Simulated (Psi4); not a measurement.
# C2F6 (hexafluoroethane) at CAM-B3LYP/6-31G(d) (spherical functions)

Aim: the energy change on altering one bond length of C2F6 (hexafluoroethane) at CAM-B3LYP/6-31G* (spherical functions), from 2 runs. The job is set up through an ASE script.

Program for the calculation: Psi4 1.11.

1 further run of the same task is left out (set aside as unsound or not needed).

## Step 1: The system as given

The species is C2F6 (8 atoms), meant as a singlet with charge 0. As SMILES, `FC(F)(F)C(F)(F)F`. The coordinates come from a PBE0-D4/def2-TZVP relaxation.

Bond lengths: F1–C2 1.325 Å, C2–F3 1.325 Å, C2–F4 1.325 Å, C2–C5 1.549 Å, C5–F6 1.325 Å, C5–F7 1.325 Å, C5–F8 1.325 Å. Some angles: F1–C2–F3 109.1°, F1–C2–F4 109.1°, F1–C2–C5 109.8°, F3–C2–F4 109.1°, F3–C2–C5 109.8°, F4–C2–C5 109.8°, C2–C5–F6 109.8°, C2–C5–F7 109.8°, C2–C5–F8 109.8°, F6–C5–F7 109.1°.

## Step 2: Energy and forces at CAM-B3LYP/6-31G(d) (spherical functions)

Input file c2f6_ase.py:

```python
import numpy as np
from ase.calculators.psi4 import Psi4
from ase import Atoms

atoms = Atoms(['F', 'C', 'F', 'F', 'C', 'F', 'F', 'F'], positions=[
    [1.065570, -0.767260, 1.152000],
    [0.662650, -0.397300, -0.054910],
    [1.596070, 0.361280, -0.610920],
    [0.478560, -1.476610, -0.801220],
    [-0.662670, 0.397270, 0.054890],
    [-0.477000, 1.479670, 0.796360],
    [-1.068680, 0.762200, -1.152500],
    [-1.594500, -0.359250, 0.616310],
])
calc = Psi4(atoms=atoms, method='cam-b3lyp', basis='6-31G*', memory='2200MB', num_threads=1, charge=0, multiplicity=1, label='calc', reference='rks')
calc.psi4.set_options({'puream': True, 'e_convergence': 1e-09, 'd_convergence': 1e-08, 'scf_type': 'pk', 'dft_radial_points': 99, 'dft_spherical_points': 590})
atoms.calc = calc

forces = atoms.get_forces()
print(f'energy: {atoms.get_potential_energy():.6f} eV')
print('forces / eV A^-1')
print(np.round(forces, 5))
```

Run with:

```console
python c2f6_ase.py
```

calc.dat:

```text
[...]
  Running in c1 symmetry.
[...]
  Nuclear repulsion =  464.042411859137815
[...]
  Multiplicity = 1
[...]
  Nalpha       = 33
  Nbeta        = 33
[...]
    Number of basis functions: 112
[...]
   @RKS iter   1:  -674.94430543961676   -1.34474e-01   6.02166e-03 ADIIS/DIIS
[...]
   @RKS iter  10:  -675.08969169754971   -2.04636e-12   2.26359e-09 DIIS
[...]
    Orbital Energies [Eh]
    ---------------------
    Doubly Occupied:
       1A    -24.826162     2A    -24.826159     3A    -24.826139
       4A    -24.826137     5A    -24.826102     6A    -24.826100
       7A    -10.536954     8A    -10.536849     9A     -1.439634
      10A     -1.414833    11A     -1.339098    12A     -1.339093
      13A     -1.327910    14A     -1.327905    15A     -0.872679
      16A     -0.773652    17A     -0.725080    18A     -0.705369
      19A     -0.705367    20A     -0.675069    21A     -0.675067
      22A     -0.579419    23A     -0.565542    24A     -0.565541
      25A     -0.554483    26A     -0.554482    27A     -0.534572
      28A     -0.534570    29A     -0.509139    30A     -0.509137
      31A     -0.502593    32A     -0.495443    33A     -0.449552
[...]
  @RKS Final Energy:  -675.08969169754971
   => Energetics <=
    Nuclear Repulsion Energy =            464.0424118591378146
    One-Electron Energy =               -1861.1681815632903181
    Two-Electron Energy =                 776.8236261516995000
    DFT Exchange-Correlation Energy =     -54.7875481450968564
    Empirical Dispersion Energy =           0.0000000000000000
    VV10 Nonlocal Energy =                  0.0000000000000000
    Total Energy =                       -675.0896916975497106
[...]
 Multipole Moments:
 ------------------------------------------------------------------------------------
     Multipole            Electronic (a.u.)      Nuclear  (a.u.)        Total (a.u.)
 ------------------------------------------------------------------------------------
 L = 1.  Multiply by 2.5417464519 to convert [e a0] to [Debye]
 Dipole X            :         -0.0000382           -0.0000131           -0.0000513
 Dipole Y            :         -0.0000527           -0.0000197           -0.0000724
 Dipole Z            :         -0.0000463           -0.0000148           -0.0000611
 Magnitude           :                                                    0.0001077
[...]
  -Total Gradient:
     Atom            X                  Y                   Z
    ------   -----------------  -----------------  -----------------
       1       -0.001048011228     0.001201779485    -0.005531071869
       2        0.009465258813    -0.005696095476    -0.000794797407
       3       -0.003445538192    -0.003904573425     0.002477845068
       4        0.001634845974     0.004452461938     0.003329616951
       5       -0.009477773323     0.005680574228     0.000777878718
       6       -0.001630548810    -0.004450051652    -0.003308907051
       7        0.001054491177    -0.001197474706     0.005540993098
       8        0.003445720477     0.003910633114    -0.002489618229
[...]
```

On the terminal:

```text
energy: -18370.126202 eV
forces / eV A^-1
[[ 0.05389 -0.0618   0.28442]
 [-0.48672  0.29291  0.04087]
 [ 0.17718  0.20078 -0.12742]
 [-0.08407 -0.22895 -0.17122]
 [ 0.48737 -0.29211 -0.04   ]
 [ 0.08385  0.22883  0.17015]
 [-0.05422  0.06158 -0.28493]
 [-0.17719 -0.20109  0.12802]]
```

Wall time 29 s (1 thread of Intel Xeon 6975P-C (Granite Rapids), shared host); peak memory 0.99 GiB.

## Step 3: The distorted shape

Input file run_ase.py:

```python
import numpy as np
from ase.calculators.psi4 import Psi4
from ase import Atoms

a = Atoms(['F', 'C', 'F', 'F', 'C', 'F', 'F', 'F'], positions=[
    [1.157617, -0.227594, 1.525163],
    [0.754697, 0.142366, 0.318253],
    [1.688117, 0.900946, -0.237757],
    [0.478560, -1.476610, -0.801220],
    [-0.570623, 0.936936, 0.428053],
    [-0.384953, 2.019336, 1.169523],
    [-0.976633, 1.301866, -0.779337],
    [-1.502453, 0.180416, 0.989473],
])
calc = Psi4(atoms=a, method='cam-b3lyp', basis='6-31G*', memory='2200MB', num_threads=1, charge=0, multiplicity=1, label='calc')
calc.psi4.set_options({'puream': True, 'e_convergence': 1e-09, 'd_convergence': 1e-08, 'scf_type': 'pk', 'dft_radial_points': 99, 'dft_spherical_points': 590})
a.calc = calc

forces = a.get_forces()
print(f'energy: {a.get_potential_energy():.6f} eV')
print('forces / eV A^-1')
print(np.round(forces, 5))
```

Run with:

```console
python run_ase.py
```

calc.dat, shortened:

```text
[...]
  Running in c1 symmetry.
[...]
  Nuclear repulsion =  440.564125346087621
[...]
  Multiplicity = 1
[...]
  Nalpha       = 33
  Nbeta        = 33
[...]
    Number of basis functions: 112
[...]
   @RKS iter   1:  -674.71548084220615   -4.55763e-01   7.22832e-03 ADIIS/DIIS
[...]
   @RKS iter  14:  -674.97237747879819   -2.70575e-11   4.78125e-09 DIIS
[...]
  @RKS Final Energy:  -674.97237747879819
   => Energetics <=
    Nuclear Repulsion Energy =            440.5641253460876214
    One-Electron Energy =               -1814.0669577861642665
    Two-Electron Energy =                 753.1478977495322624
    DFT Exchange-Correlation Energy =     -54.6174427882537969
    Empirical Dispersion Energy =           0.0000000000000000
    VV10 Nonlocal Energy =                  0.0000000000000000
    Total Energy =                       -674.9723774787981938
[...]
 Multipole Moments:
 ------------------------------------------------------------------------------------
     Multipole            Electronic (a.u.)      Nuclear  (a.u.)        Total (a.u.)
 ------------------------------------------------------------------------------------
 L = 1.  Multiply by 2.5417464519 to convert [e a0] to [Debye]
 Dipole X            :          0.1103087            0.0150893            0.1253980
 Dipole Y            :          0.7267702            0.0885249            0.8152951
 Dipole Z            :          0.4983538            0.0612112            0.5595650
 Magnitude           :                                                    0.9967667
[...]
  -Total Gradient:
     Atom            X                  Y                   Z
    ------   -----------------  -----------------  -----------------
       1        0.009450810976     0.009173415097     0.030590278067
       2       -0.015301153947     0.028562996301     0.013669514604
       3        0.018230729153     0.027851083419     0.001448639234
       4       -0.013641185924    -0.086955124046    -0.059773680340
       5        0.013971588196     0.021543042426     0.017976875688
       6       -0.007527704598     0.000834380268    -0.001726245087
       7       -0.002992884378    -0.001407119378     0.000298045010
       8       -0.002190665018     0.000402744293    -0.002486895614
[...]
```

Standard output:

```text
energy: -18366.933919 eV
forces / eV A^-1
[[-0.48598 -0.47172 -1.57302]
 [ 0.78682 -1.46877 -0.70291]
 [-0.93746 -1.43216 -0.07449]
 [ 0.70146  4.47141  3.07369]
 [-0.71845 -1.10779 -0.92441]
 [ 0.38709 -0.04291  0.08877]
 [ 0.1539   0.07236 -0.01533]
 [ 0.11265 -0.02071  0.12788]]
```

Run time: 33 s. Hardware: 1 thread of Intel Xeon 6975P-C (Granite Rapids), shared host; peak memory 1.1 GiB.

## Step 4: Summary of results

At CAM-B3LYP/6-31G* (spherical functions):

| quantity | value |
| --- | --- |
| first shape: total energy | -675.08969 Eh |
| first shape: dipole moment | 0.00 D |
| first shape: HOMO energy | -12.23 eV |
| first shape: LUMO energy | 4.30 eV |
| first shape: HOMO–LUMO gap | 16.53 eV |
| first shape: largest force on an atom | 0.570 eV/Å |
| distorted shape: total energy | -674.97238 Eh |
| distorted shape: dipole moment | 2.53 D |
| distorted shape: HOMO energy | -11.32 eV |
| distorted shape: LUMO energy | -2.14 eV |
| distorted shape: HOMO–LUMO gap | 9.18 eV |
| distorted shape: largest force on an atom | 5.471 eV/Å |
| energy change with the C2–F4 bond stretched from 1.325 to 1.988 Å | 3.192 eV |

What this shows: With the C2–F4 bond stretched from 1.325 to 1.988 Å the energy rises by 3.19 eV (308 kJ/mol). The first shape isn't relaxed at this level, so the change isn't measured from a minimum. The largest force (first shape) is 0.57 eV/Å: the shape isn't a stationary point for this species at this level.
